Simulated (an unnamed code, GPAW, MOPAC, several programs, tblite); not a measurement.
**SiS₂ (2H monolayer) from semi-empirical methods to plane-wave DFT**

SiS₂ as a 2H monolayer, relaxed with r2SCAN in the unnamed code, was computed with several methods. In-plane lattice: a = 3.230 Å, b = 3.230 Å, γ = 120.0°; thickness between the outer nuclei 2.89 Å. Si is surrounded by 6 S at 2.36 Å; S is surrounded by 3 Si at 2.36 Å. Note: simulated data, non-magnetic, for a generated structure that need not be the stable one.

```
Si S
1.0
     3.23035    0.00000    0.00000
    -1.61518    2.79757    0.00000
     0.00000    0.00000   29.36938
Si S
1 2
Direct
  0.33333 0.66667 0.30644
  0.66667 0.33333 0.35572
  0.66667 0.33333 0.25716
```
The sheet repeats along a and b alone.

Gaps and times are for a single point on this cell. Times are rough, from shared hosts (Arm Neoverse N1), and each method has its own mesh and cell size. PM6 (MOPAC), PM7 (MOPAC), GFN1-xTB (tblite), GFN2-xTB (tblite) treat a cluster of cells at its zone centre, which samples few k points: where these miss a band edge, the gap comes out too large for that reason alone. Gaps from k meshes are read at a limited set of points (mesh, symmetry points, PBE's band edges), so each method's own least gap may be somewhat smaller. xTB and the PM methods were fitted mostly to molecules, and can miss a solid's gap by electronvolts. Minimal bases can be far off for gaps. GLLB-SC's gap includes the derivative discontinuity. d marks a direct gap, i an indirect one (no mark: not told apart), a dash a value that wasn't computed or didn't pass its checks.

```
                              method              kind  gap (eV)  atoms computed  processor time
                   GFN1-xTB (tblite)     tight binding      3.89              27
                   GFN2-xTB (tblite)     tight binding      2.12              27
light PBE (260 eV and a coarse mesh)  light plane-wave    0.18 i               3             4 s
                         PM7 (MOPAC)    semi-empirical      4.93              27
                         PM6 (MOPAC)    semi-empirical      5.70              27
              PBE/single zeta (GPAW)       small basis    0.40 i               3
                                 PBE         semilocal    0.18 i               3            14 s
                              r2SCAN         semilocal    0.47 i               3            40 s
                      GLLB-SC (GPAW)   model potential      0.84               3
```

Against r2SCAN (0.47 eV) and with closed or daggered gaps left aside, the nearest gap at the points sampled is that of PBE/single zeta (GPAW) (-0.07 eV) and the farthest that of PM6 (MOPAC) (+5.23 eV). r2SCAN is only a yardstick of convenience: semilocal gaps usually lie below measured ones, which GLLB-SC and hybrids aim to mend.
